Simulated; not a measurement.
# Sc3FeC4: one candidate structure

Where does Sc3FeC4 go from the start given, Tl3VS4 type (I-43m, No. 217)?

Program: an electronic-structure code. Level of theory: DFT PBE, scalar-relativistic, plane waves, PAW. These are calculated values, not measurements.

1 further run of the same task is left out (it didn't finish).

### 1 The structure to begin with

The structure is cubic, space group I-43m (No. 217). The conventional cell has a = 5.785 Å, b = 5.785 Å, c = 5.785 Å, α = 90.00°, β = 90.00°, γ = 90.00°. Sc (site symmetry -42m) has 4 C at 2.36 Å in its first shell of neighbours. Fe (site symmetry -43m) has 4 C at 1.67 Å in its first shell of neighbours. C (site symmetry 3m) is surrounded by 1 Fe at 1.67 Å and 3 Sc at 2.36 Å.

As a file:

```cif
data_structure
_symmetry_space_group_name_H-M 'P 1'
_symmetry_Int_Tables_number 1
_cell_length_a 5.0096
_cell_length_b 5.0096
_cell_length_c 5.0096
_cell_angle_alpha 109.471
_cell_angle_beta 109.471
_cell_angle_gamma 109.471
_cell_volume 96.78
loop_
_atom_site_label
_atom_site_type_symbol
_atom_site_fract_x
_atom_site_fract_y
_atom_site_fract_z
_atom_site_occupancy
Sc1 Sc 0.00000 0.50000 0.50000 1
Sc2 Sc 0.50000 0.00000 0.50000 1
Sc3 Sc 0.50000 0.50000 0.00000 1
Fe1 Fe 0.00000 0.00000 0.00000 1
C1 C 0.33400 0.33400 0.33400 1
C2 C 0.66600 0.00000 0.00000 1
C3 C 0.00000 0.00000 0.66600 1
C4 C 0.00000 0.66600 0.00000 1
```

### 2 Probe: one point at the start

File input.yaml:

```yaml
crystal:
  lattice:
    - [-2.8922686207, 2.8922686207, 2.8922686207]
    - [2.8922686207, -2.8922686207, 2.8922686207]
    - [2.8922686207, 2.8922686207, -2.8922686207]
  atoms:
    - { symbol: Sc, position: [0.0, 0.5, 0.5] }
    - { symbol: Sc, position: [0.5, 0.0, 0.5] }
    - { symbol: Sc, position: [0.5, 0.5, 0.0] }
    - { symbol: Fe, position: [0.0, 0.0, 0.0], spin: 4.0 }
    - { symbol: C, position: [0.334, 0.334, 0.334] }
    - { symbol: C, position: [0.666, 0.0, 0.0] }
    - { symbol: C, position: [0.0, 0.0, 0.666] }
    - { symbol: C, position: [0.0, 0.666, 0.0] }
basis:
  ecutwfc: 420
kpoints:
  mp_grid: { grid: [4, 4, 4] }
hamiltonian:
  xc: pbe
scf:
  occupations: { method: gaussian, width: 0.1 }
  lower_state_search: "off"
output:
  forces: true
  stress: true
  eigenvalues: true
  populations: true
magnetization:
  spin_polarized: true
```

Started as:

```bash
> dft run input.yaml --threads 1 --pin off --max-ram 2560MiB --backend cpu --events-out ev --progress --plain --runs-dir out
```

The log of the run, cut to the lines that bear on the results:

```text
[...]
SCF converged after 18 iterations
Magnetization: -0.0000 μB (32.5000 up, 32.5000 down)
Absolute magnetization: 0.0000 μB (∫|ρ↑−ρ↓|, with the PAW one-centre terms)
Spin contamination: 0.0000 ħ² per cell (⟨S²⟩ above its minimum at these occupations)
[...]
Free energy (F): -11889.260136 eV
[...]
E sigma→0 (E₀):  -11889.247046 eV
Entropy (-TS):   -0.026180 eV (-3.272 meV/atom)
Fermi energy:    12.193251 eV
[...]
--- Forces (eV/Å), atoms counted from 1 ---
  atom   1  Sc     0.00000000    -0.00000000     0.00000000
  atom   2  Sc     0.00000000    -0.00000000     0.00000000
  atom   3  Sc    -0.00000000    -0.00000000     0.00000000
[...]
  atom   7  C     -1.96790741    -1.96790741     1.96790741
  atom   8  C     -1.96790741     1.96790741    -1.96790741
[...]
--- Stress (GPa, compression-positive) ---
        7.250405      -0.000000      -0.000000
        0.000000       7.250405      -0.000000
       -0.000000      -0.000000       7.250405
  P = ⅓ Tr σ = 7.2504 GPa (72.504 kbar)
--- Band table (eV; the first three rows and the last of 16) ---
[...]
--- Löwdin populations: 8 sites ---
  site symbol       q [e]    m [muB]
     0     Sc     10.2499    -0.0000
     1     Sc     10.2499    -0.0000
     2     Sc     10.2499    -0.0000
     3     Fe     15.4036    -0.0000
     4      C      4.6571     0.0000
     5      C      4.6571     0.0000
     6      C      4.6571     0.0000
     7      C      4.6571     0.0000
  spilling = 0.003356 (of n_electrons = 65.000000)
```

Wall time 15 s (1 thread of Arm Neoverse V1, shared host); peak memory 0.37 GiB.

By site:

```
atom  Löwdin electrons
 Sc1             10.25
 Sc2             10.25
 Sc3             10.25
 Fe4             15.40
  C5              4.66
  C6              4.66
  C7              4.66
  C8              4.66
```

The Löwdin counts miss 0.22 of the 65 electrons, which the atomic orbitals do not span, so they are no charges.

The probe gives pressure 7.3 GPa, largest force 3.41 eV/Å, gap on this mesh none (metal). With stress or forces this large, a rough relaxation on a coarse mesh goes ahead of the careful one.

### 3 Rough relaxation on the coarse mesh

Edit input.yaml of step 2 so:

```diff
@@ -9,3 +9,3 @@
     - { symbol: Sc, position: [0.5, 0.5, 0.0] }
-    - { symbol: Fe, position: [0.0, 0.0, 0.0], spin: 4.0 }
+    - { symbol: Fe, position: [0.0, 0.0, 0.0] }
     - { symbol: C, position: [0.334, 0.334, 0.334] }
@@ -27,4 +27,6 @@
   eigenvalues: true
-  populations: true
-magnetization:
-  spin_polarized: true
+relax:
+  adjacent_minimum: "off"
+  f_tol: 0.04
+  max_steps: 70
+  cell: { stress_tol: 0.4 }
```

Started as:

```bash
> dft run input.yaml --threads 1 --pin off --max-ram 2560MiB --backend cpu --events-out ev --progress --plain --runs-dir out
```

The log of the run:

```text
Warning: RAYON_NUM_THREADS=1 ignored (pool sized by the plan → 1); use --threads N
Engine: dft, aarch64-unknown-linux-gnu
Pseudopotentials: kind: paw
Pseudopotential: Sc, paw, valence charge 11, recommended cutoff 420 eV (normal), Sc.paw
Pseudopotential: Fe, paw, valence charge 16, recommended cutoff 420 eV (normal), Fe.paw
Pseudopotential: C, paw, valence charge 4, recommended cutoff 420 eV (normal), C.paw
Functional definition: PBE
  parameter kappa = 0.804
  parameter beta = 0.06672455060314922
  exchange = pbe_x(kappa = kappa, mu = beta*pi^2/3)
  correlation = pbe_c(beta = beta)
Crystal: 8 atoms, lattice volume = 96.778 Å³
Basis set: ecut = 420 eV, 1865 PW (Γ), exchange–correlation on 72×72×72 points (8 copies of the dense FFT grid, shifted against one another)
Bands: 41, of which v1, the nominal top of the filled ones, is band 33 counted from 1 (32 counted from 0)
Symmetry: 24 space group operations
Space group: I-43m (ITA 217), of the structure as read, at distance tolerance 4.6e-5 Å
k-points: 8 of 64 (time reversal used)
Non-local potential: Sc, projectors of the file, l = 0: 3, l = 1: 2, l = 2: 3, l = 3: 1
Non-local potential: Fe, projectors of the file, l = 0: 3, l = 1: 2, l = 2: 3, l = 3: 1
Non-local potential: C, projectors of the file, l = 0: 2, l = 1: 2, l = 2: 1
PAW form: soft (Blöchl's): semilocal exchange-correlation on the pseudo side does not see the compensation charge
PAW one-centre angular grid: Sc, 590 points (default); XC on 64 Gauss nodes
PAW one-centre angular grid: Fe, 590 points (default); XC on 64 Gauss nodes
PAW one-centre angular grid: C, 110 points (default); XC on 64 Gauss nodes
Initial density: superposition of atomic densities (neutral atoms: chi_scale 0, normalization atom), corrected by the library's trained network
Initial wavefunctions: pseudopotential atomic-orbital guess
Functional: x = pbe(κ = 0.804, μ = 0.2195149727645171), c = pbe(β = 0.06672455060314922)
SCF iter   1: F=—  HF=-11889.293963 eV  |F-HF|=—  |Δ(HF+E_count)|=         —  Δρ=2.27e-2  dr2=5.12e-1  ethr=1.77e-3  ⟨swp⟩=5.2  Hψ=1186  notcnv=0
preconditioner: auto → Resta (q_TF=auto, 2.553 Å⁻¹)  ε∞=11.9  [insulator: Δε(μ)=0.187 eV  Ē_g=6.554 eV  σ=0.100 eV  W_gap=0.63  n_scr=18 (ndim 8)  ℏωp=21.7 eV  f_vac=0.000  D(μ)=5.27/eV (n_scr^D=54)  ε∞_Penn≈11.9]
SCF iter   2: F=—  HF=-11889.264854 eV  |F-HF|=—  |Δ(HF+E_count)|=   2.91e-2  Δρ=6.08e-3  dr2=4.78e-2  ethr=7.88e-4  ⟨swp⟩=2.2  Hψ=437  notcnv=0  defer=8
SCF iter   3: F=—  HF=-11889.260483 eV  |F-HF|=—  |Δ(HF+E_count)|=   4.37e-3  Δρ=2.58e-3  dr2=8.06e-3  ethr=7.35e-5  ⟨swp⟩=1.8  Hψ=343  notcnv=0  defer=8
SCF iter   4: F=—  HF=-11889.260109 eV  |F-HF|=—  |Δ(HF+E_count)|=   3.75e-4  Δρ=6.65e-4  dr2=2.60e-4  ethr=1.24e-5  ⟨swp⟩=2.0  Hψ=384  notcnv=0  defer=8
SCF iter   5: F=—  HF=-11889.260160 eV  |F-HF|=—  |Δ(HF+E_count)|=   5.15e-5  Δρ=1.90e-4  dr2=3.80e-5  ethr=4.00e-7  ⟨swp⟩=2.4  Hψ=463  notcnv=0  defer=8
SCF iter   6: F=—  HF=-11889.260136 eV  |F-HF|=—  |Δ(HF+E_count)|=   2.42e-5  Δρ=5.93e-5  dr2=2.89e-6  ethr=5.85e-8  ⟨swp⟩=2.0  Hψ=408  notcnv=0  defer=10
SCF iter   7: F=—  HF=-11889.260136 eV  |F-HF|=—  |Δ(HF+E_count)|=   1.57e-7  Δρ=1.19e-5  dr2=1.81e-7  ethr=4.45e-9  ⟨swp⟩=2.0  Hψ=372  notcnv=0  defer=10
SCF iter   8: F=-11889.260136 eV  HF=-11889.260136 eV  |F-HF|=3.00e-8  |Δ(HF+E_count)|=   9.99e-9  Δρ=6.76e-6  dr2=3.97e-8  ethr=1.54e-10  ⟨swp⟩=9.1  Hψ=1209  notcnv=0
SCF 1 converged in 8 iterations: F = -11889.260136 eV  dr2 = 3.97e-8
relax step   1: F+E_penalty+E_count = -11889.26013606 eV  Δ(F+E_penalty+E_count) = +0.000e0 eV  max|allowed force component| = 1.968e0 eV/Å  Δτ_max = 0.0000 Å  P = +7.251 GPa  Ω = 96.778 Å³  (8 SCF iters, dr2 threshold 1.00e-7 eV, accepted)
Crystal: 8 atoms, lattice volume = 91.607 Å³
Initial density: handed on by an earlier stage of this run
Initial wavefunctions: those handed on with the density
iter 1 solved again at ethr=8.89e-4 eV; its pass at ethr=3.10e-3 eV (dr2=5.78e-1 eV) is discarded
SCF iter   1: F=—  HF=-11889.806435 eV  |F-HF|=—  |Δ(HF+E_count)|=         —  Δρ=2.39e-2  dr2=6.30e-1  ethr=8.89e-4  ⟨swp⟩=1.0  Hψ=1588  notcnv=0
eigensolver tolerance schedule calibrated: the retry pair's looser diagonalisation under-reported the residual by θ = 0.08 (0.15/decade); ethr = c·dr2/N_el runs at the constant in force after the calibration composes with the one it found (an armed cap, an earlier calibration), c = 4.2e-2
preconditioner: auto → Resta (q_TF=auto, 2.577 Å⁻¹)  ε∞=12.4  [insulator: Δε(μ)=0.163 eV  Ē_g=6.604 eV  σ=0.100 eV  W_gap=0.58  n_scr=18 (ndim 8)  ℏωp=22.3 eV  f_vac=0.000  D(μ)=4.63/eV (n_scr^D=42)  ε∞_Penn≈12.4]
SCF iter   2: F=—  HF=-11889.766732 eV  |F-HF|=—  |Δ(HF+E_count)|=   3.97e-2  Δρ=8.51e-3  dr2=1.05e-1  ethr=4.10e-4  ⟨swp⟩=2.0  Hψ=470  notcnv=0
SCF iter   3: F=—  HF=-11889.756577 eV  |F-HF|=—  |Δ(HF+E_count)|=   1.02e-2  Δρ=1.94e-3  dr2=6.12e-3  ethr=6.82e-5  ⟨swp⟩=2.0  Hψ=402  notcnv=0
SCF iter   4: F=—  HF=-11889.756044 eV  |F-HF|=—  |Δ(HF+E_count)|=   5.33e-4  Δρ=5.57e-4  dr2=1.92e-4  ethr=3.98e-6  ⟨swp⟩=2.0  Hψ=432  notcnv=0
SCF iter   5: F=—  HF=-11889.756043 eV  |F-HF|=—  |Δ(HF+E_count)|=   9.40e-7  Δρ=1.25e-4  dr2=1.13e-5  ethr=1.25e-7  ⟨swp⟩=2.0  Hψ=591  notcnv=0
SCF iter   6: F=—  HF=-11889.756044 eV  |F-HF|=—  |Δ(HF+E_count)|=   3.92e-7  Δρ=3.83e-5  dr2=1.22e-6  ethr=5.20e-10  ⟨swp⟩=6.8  Hψ=1329  notcnv=0
SCF iter   7: F=-11889.756044 eV  HF=-11889.756044 eV  |F-HF|=4.49e-8  |Δ(HF+E_count)|=   7.40e-8  Δρ=8.15e-6  dr2=6.39e-8  ethr=5.20e-10  ⟨swp⟩=4.4  Hψ=1047  notcnv=0
SCF 2 converged in 7 iterations: F = -11889.756044 eV  dr2 = 6.39e-8
relax step   2: F+E_penalty+E_count = -11889.75604362 eV  Δ(F+E_penalty+E_count) = -4.959e-1 eV  max|allowed force component| = 9.334e-1 eV/Å  Δτ_max = 0.0774 Å  P = +10.116 GPa  Ω = 91.607 Å³  energy of the carried Pulay correction = +8.851e-3 eV  (7 SCF iters, dr2 threshold 8.00e-7 eV, accepted)
Crystal: 8 atoms, lattice volume = 93.959 Å³
iter 1 solved again at ethr=1.68e-4 eV; its pass at ethr=3.10e-3 eV (dr2=1.09e-1 eV) is discarded
SCF iter   1: F=—  HF=-11889.978629 eV  |F-HF|=—  |Δ(HF+E_count)|=         —  Δρ=1.17e-2  dr2=1.09e-1  ethr=1.68e-4  ⟨swp⟩=1.0  Hψ=1805  notcnv=0
preconditioner: auto → Kerker (q_TF=auto, 2.566 Å⁻¹)  [metal: Δε(μ)=0.070 eV  Ē_g=6.373 eV  σ=0.100 eV  W_gap=0.36  n_scr=18 (ndim 8)  ℏωp=22.0 eV  f_vac=0.000  D(μ)=4.85/eV (n_scr^D=42)]
SCF iter   2: F=—  HF=-11889.966737 eV  |F-HF|=—  |Δ(HF+E_count)|=   1.19e-2  Δρ=3.49e-3  dr2=1.02e-2  ethr=1.68e-4  ⟨swp⟩=1.4  Hψ=342  notcnv=0
SCF iter   3: F=—  HF=-11889.964337 eV  |F-HF|=—  |Δ(HF+E_count)|=   2.40e-3  Δρ=8.39e-4  dr2=7.88e-4  ethr=1.57e-5  ⟨swp⟩=2.1  Hψ=425  notcnv=0
SCF iter   4: F=—  HF=-11889.964175 eV  |F-HF|=—  |Δ(HF+E_count)|=   1.62e-4  Δρ=5.86e-4  dr2=3.43e-4  ethr=1.21e-6  ⟨swp⟩=2.0  Hψ=589  notcnv=0
SCF iter   5: F=—  HF=-11889.964156 eV  |F-HF|=—  |Δ(HF+E_count)|=   1.86e-5  Δρ=6.07e-5  dr2=2.93e-6  ethr=5.28e-7  ⟨swp⟩=1.8  Hψ=338  notcnv=0
SCF iter   6: F=—  HF=-11889.964156 eV  |F-HF|=—  |Δ(HF+E_count)|=   2.11e-7  Δρ=3.24e-5  dr2=8.89e-7  ethr=1.23e-9  ⟨swp⟩=6.1  Hψ=1284  notcnv=0
SCF iter   7: F=-11889.964156 eV  HF=-11889.964156 eV  |F-HF|=2.27e-9  |Δ(HF+E_count)|=   2.61e-9  Δρ=3.32e-6  dr2=1.16e-8  ethr=1.23e-9  ⟨swp⟩=4.9  Hψ=1166  notcnv=0
SCF 3 converged in 7 iterations: F = -11889.964156 eV  dr2 = 1.16e-8
relax step   3: F+E_penalty+E_count = -11889.96415588 eV  Δ(F+E_penalty+E_count) = -2.081e-1 eV  max|allowed force component| = 3.005e-1 eV/Å  Δτ_max = 0.0287 Å  P = +2.868 GPa  Ω = 93.959 Å³  energy of the carried Pulay correction = +4.766e-3 eV  (7 SCF iters, dr2 threshold 8.00e-7 eV, accepted)
[... 10 lines left out ...]
relax step   4: F+E_penalty+E_count = -11889.98825154 eV  Δ(F+E_penalty+E_count) = -2.410e-2 eV  max|allowed force component| = 3.217e-3 eV/Å  Δτ_max = 0.0177 Å  P = -0.367 GPa  Ω = 95.035 Å³  energy of the carried Pulay correction = +2.930e-3 eV  (6 SCF iters, dr2 threshold 8.00e-7 eV, accepted)
[... 12 lines left out ...]
relax step   5: F+E_penalty+E_count = -11889.98527286 eV  Δ(F+E_penalty+E_count) = +2.979e-3 eV  max|allowed force component| = 2.840e-3 eV/Å  Δτ_max = 0.0000 Å  P = -0.415 GPa  Ω = 95.035 Å³  stress off target by 4.15e-1 GPa  SCF on the basis re-selected at this cell (its energy is not comparable with the rows above)  (6 SCF iters)
[... 13 lines left out ...]
relax step   6: F+E_penalty+E_count = -11889.98603579 eV  Δ(F+E_penalty+E_count) = -7.629e-4 eV  max|allowed force component| = 1.557e-3 eV/Å  Δτ_max = 0.0009 Å  P = -0.029 GPa  Ω = 94.784 Å³  energy of the carried Pulay correction = +4.193e-4 eV  (6 SCF iters, dr2 threshold 4.30e-7 eV, accepted)
iter 1 solved again at ethr=1.31e-7 eV; its pass at ethr=3.10e-3 eV (dr2=8.55e-5 eV) is discarded
SCF iter   1: F=—  HF=-11889.985664 eV  |F-HF|=—  |Δ(HF+E_count)|=         —  Δρ=1.14e-5  dr2=3.25e-8  ethr=1.31e-7  ⟨swp⟩=3.2  Hψ=1848  notcnv=0
eigensolver tolerance schedule: the retry pair's looser diagonalisation over-reported the residual by 2627.58 of it (diagonalisation noise at 0.13 of the residual, at the tolerance the schedule requests for it); recorded, not acted on — ethr = c·dr2/N_el stays at c = 1.0e-1
preconditioner: auto → Kerker (q_TF=auto, 2.562 Å⁻¹)  [metal: Δε(μ)=0.040 eV  Ē_g=6.311 eV  σ=0.100 eV  W_gap=0.22  n_scr=18 (ndim 8)  ℏωp=21.9 eV  f_vac=0.000  D(μ)=4.78/eV (n_scr^D=42)]
SCF iter   2: F=—  HF=-11889.985653 eV  |F-HF|=—  |Δ(HF+E_count)|=   1.10e-5  Δρ=6.73e-6  dr2=1.45e-8  ethr=5.00e-11  ⟨swp⟩=2.6  Hψ=602  notcnv=0
iter 3 did not close the SCF: its close was put off for the readings that it lacked (scf_convergence_deferred on its scf_iter line)
SCF iter   3: F=-11889.985653 eV  HF=-11889.985653 eV  |F-HF|=5.64e-11  |Δ(HF+E_count)|=   9.00e-9  Δρ=6.47e-7  dr2=2.43e-10  ethr=2.23e-11  ⟨swp⟩=2.0  Hψ=589  notcnv=0
iter 4 did not close the SCF: its close was put off for the readings that it lacked (scf_convergence_deferred on its scf_iter line)
SCF iter   4: F=-11889.985653 eV  HF=-11889.985653 eV  |F-HF|=3.27e-11  |Δ(HF+E_count)|=  1.58e-10  Δρ=3.58e-7  dr2=1.24e-10  ethr=1.00e-12  ⟨swp⟩=1.6  Hψ=343  notcnv=0
iter 5 did not close the SCF: its close was put off for the readings that it lacked (scf_convergence_deferred on its scf_iter line)
SCF iter   5: F=-11889.985653 eV  HF=-11889.985653 eV  |F-HF|=1.82e-12  |Δ(HF+E_count)|=  2.36e-11  Δρ=7.07e-8  dr2=7.59e-12  ethr=1.00e-12  ⟨swp⟩=1.0  Hψ=328  notcnv=0
SCF iter   6: F=-11889.985653 eV  HF=-11889.985653 eV  |F-HF|=1.82e-12  |Δ(HF+E_count)|=    0.00e0  Δρ=2.82e-8  dr2=6.49e-13  ethr=1.00e-12  ⟨swp⟩=1.0  Hψ=688  notcnv=0
SCF 7 converged in 6 iterations: F = -11889.985653 eV  dr2 = 6.49e-13
relax step   7: F+E_penalty+E_count = -11889.98565309 eV  Δ(F+E_penalty+E_count) = +3.827e-4 eV  max|allowed force component| = 1.613e-3 eV/Å  Δτ_max = 0.0000 Å  P = -0.032 GPa  Ω = 94.784 Å³  stress off target by 3.20e-2 GPa  SCF on the basis re-selected at this cell (its energy is not comparable with the rows above)  (6 SCF iters)
basis re-selected at this cell: Δ(F+E_penalty+E_count) = +3.827e-4 eV, ΔP = -0.003 GPa vs the last step (what re-selecting the basis moved, of the pressure what is left beyond the Pulay correction that the steps carried, after the strain that the cell walked since its last selection, with what the two solves' SCF thresholds leave and, on support functions, any second-order correction that the steps lacked; it is no measure of the basis error at this ecutwfc). This SCF's stress stands 3.20e-2 GPa from its target on what of the cell is left free (relax.cell.stress_tol is 4.00e-1 GPa) and its largest allowed force component is 1.61e-3 eV/Å (relax.f_tol is 4.00e-2 eV/Å): within both
SCF converged after 6 iterations
Free energy (F): -11889.985653 eV
Harris-Foulkes:  -11889.985653 eV  (|F-HF|=1.82e-12)
Internal energy: -11889.961741 eV  (E = F + TS)
E sigma→0 (E₀):  -11889.973697 eV
Entropy (-TS):   -0.023912 eV (-2.989 meV/atom)
Fermi energy:    12.379465 eV
--- Per-component energies (eV) ---
  E_band       = -634.296309
  E_kinetic    = 1491.113564
  E_local      = -5402.746392  (includes V_loc(G=0)·N_el)
  E_nonlocal   = 560.966293
  E_hartree    = 2080.174579
  E_xc         = -627.501090
  E_vxc        = -783.463219  (∫ρ·V_xc dr)
  E_paw        = -4620.471337  (= ΣΔE_a)
  E_vpaw       = -660.516582  (= ΣTr[D̂ρ^β])
  E_aug_tail   = 0.000916  (compensation charges beyond the density's cutoff)
  E_ewald      = -5371.498274
  E_smearing   = -0.023912  (= −TS)
  E_closure    = -0.000000  (closes the sum)
  Σ components = -11889.985653   (vs F -11889.985653, Δ=0.00e0)
--- Forces (eV/Å), atoms counted from 1 ---
  atom   1  Sc    -0.00000000    -0.00000000     0.00000000
  atom   2  Sc     0.00000000    -0.00000000    -0.00000000
  atom   3  Sc     0.00000000    -0.00000000     0.00000000
  atom   4  Fe    -0.00000000     0.00000000     0.00000000
  atom   5  C      0.00161341     0.00161341     0.00161341
  atom   6  C      0.00161341    -0.00161341    -0.00161341
  atom   7  C     -0.00161341    -0.00161341     0.00161341
  atom   8  C     -0.00161341     0.00161341    -0.00161341
  max |Σ_I F_I| component: 3.85e-16 eV/Å
--- Stress (GPa, compression-positive) ---
       -0.031982       0.000000      -0.000000
        0.000000      -0.031982      -0.000000
        0.000000      -0.000000      -0.031982
  P = ⅓ Tr σ = -0.0320 GPa (-0.320 kbar)
--- Band table (eV; the first three rows and the last of 8) ---
  k-point 0: bands = ["-75.4713", "-41.5538", "-41.5538", "-41.5538", "-36.7197", "-36.5823", "-36.5823", "-15.7296", "-15.7296", "-15.7296", "-15.1760", "-15.1760", "-15.1760", "-15.0506", "-15.0506", "-15.0506", "0.3031", "3.0724", "3.0724", "3.0724", "8.5795", "8.5795", "8.9064", "8.9064", "8.9064", "9.2314", "9.9260", "9.9260", "9.9260", "10.6479", "10.6479", "10.6479", "12.3491", "12.3491", "14.2444", "14.2444", "15.0891", "15.0891", "15.0891", "15.5073", "15.5073"]
  k-point 1: bands = ["-75.4713", "-41.5538", "-41.5538", "-41.5538", "-36.7017", "-36.5998", "-36.5829", "-15.7327", "-15.6421", "-15.6330", "-15.2181", "-15.1997", "-15.1696", "-15.1305", "-15.1149", "-15.0578", "0.7562", "2.8799", "3.0456", "3.1047", "7.9243", "8.4057", "8.4126", "8.5156", "8.9176", "9.5295", "9.8313", "10.3923", "10.4683", "10.5362", "10.6920", "10.9825", "12.5856", "12.6561", "13.7927", "14.1607", "14.1895", "14.5615", "15.2076", "15.5897", "15.7541"]
  k-point 2: bands = ["-75.4713", "-41.5539", "-41.5539", "-41.5538", "-36.6723", "-36.6285", "-36.5834", "-15.7358", "-15.4344", "-15.4106", "-15.4054", "-15.3994", "-15.1800", "-15.1621", "-15.1341", "-15.0659", "1.6051", "2.2112", "3.0322", "3.1320", "7.7833", "7.9654", "8.3190", "8.3329", "8.7894", "9.7866", "9.8874", "10.2811", "10.4595", "10.5680", "11.1914", "11.2833", "12.6832", "12.8447", "12.9615", "14.0318", "14.1754", "14.3205", "15.0622", "15.6099", "15.6321"]
  k-point 7: bands = ["-75.4713", "-41.5538", "-41.5538", "-41.5538", "-36.6711", "-36.6711", "-36.5417", "-15.7545", "-15.7545", "-15.7545", "-15.1501", "-15.1501", "-15.1501", "-15.0640", "-15.0640", "-15.0640", "2.2970", "2.8217", "2.8217", "2.8217", "7.1216", "7.1216", "7.8122", "7.8122", "7.8122", "9.5786", "10.5719", "10.5719", "10.5719", "10.9237", "10.9237", "12.2497", "12.2497", "12.2497", "12.7634", "14.5805", "14.5805", "14.5805", "14.7592", "14.7592", "16.1508"]
--- Relaxed structure (5 steps of the walk, 5 accepted, 2 SCFs on fresh bases) ---
  F+E_penalty+E_count = -11889.98565309 eV   max|allowed force component| = 1.613e-3 eV/Å   (the final SCF, on the basis selected at the relaxed cell)
  cell:  # Å, volume = 94.7845 Å³
    - [-2.8722733775205276, 2.8722733775205276, 2.8722733775205276]
    - [2.8722733775205276, -2.8722733775205276, 2.8722733775205276]
    - [2.8722733775205276, 2.8722733775205276, -2.8722733775205276]
  atoms:
    - { symbol: Sc, position: [-7.497243960853802e-20, 0.5, 0.5] }
    - { symbol: Sc, position: [0.5, -7.567530622986831e-19, 0.5] }
    - { symbol: Sc, position: [0.5, 0.5, -5.271499659975345e-19] }
    - { symbol: Fe, position: [-7.497243960853825e-20, -7.567530622986832e-19, -5.271499659975345e-19] }
    - { symbol: C, position: [0.3588834362755511, 0.3588834362755511, 0.3588834362755511] }
    - { symbol: C, position: [0.6411165637244491, 0.0, 0.0] }
    - { symbol: C, position: [0.0, 0.0, 0.6411165637244491] }
    - { symbol: C, position: [0.0, 0.6411165637244491, -5.551115123125783e-17] }
```

Wall time 27 s (1 thread of Arm Neoverse V1, shared host); peak memory 0.35 GiB.

Relaxation path:

```csv
step,energy from step 1 (eV/cell),largest force component (eV/Å),pressure (GPa),volume (Å³)
1,0.0000,1.9679,7.25,96.78
2,-0.4959,0.9334,10.12,91.61
3,-0.7040,0.3005,2.87,93.96
4,-0.7281,0.0032,-0.37,95.03
5,-0.7251,0.0028,-0.41,95.03
6,-0.7259,0.0016,-0.03,94.78
7,-0.7255,0.0016,-0.03,94.78
```

Step 1 is the start. Steps 5, 7 each repeat the geometry before them on a plane-wave basis chosen anew, so the energy can jump there without any move.

Lengths and angles in the start's conventional setting:

|  | before | after | change |
| --- | --- | --- | --- |
| a (Å) | 5.785 | 5.745 | -0.7 % |
| b (Å) | 5.785 | 5.745 | -0.7 % |
| c (Å) | 5.785 | 5.745 | -0.7 % |
| volume (Å³/atom) | 12.10 | 11.85 | -2.1 % |
| shortest distance (Å) | 1.673 | 1.785 | +6.7 % |
| space group (0.01 Å) | I-43m | I-43m | same |

Forces and stress were held to the start's 24 operations: a distortion of lower symmetry was not tested.

[end of part 1 of 2]
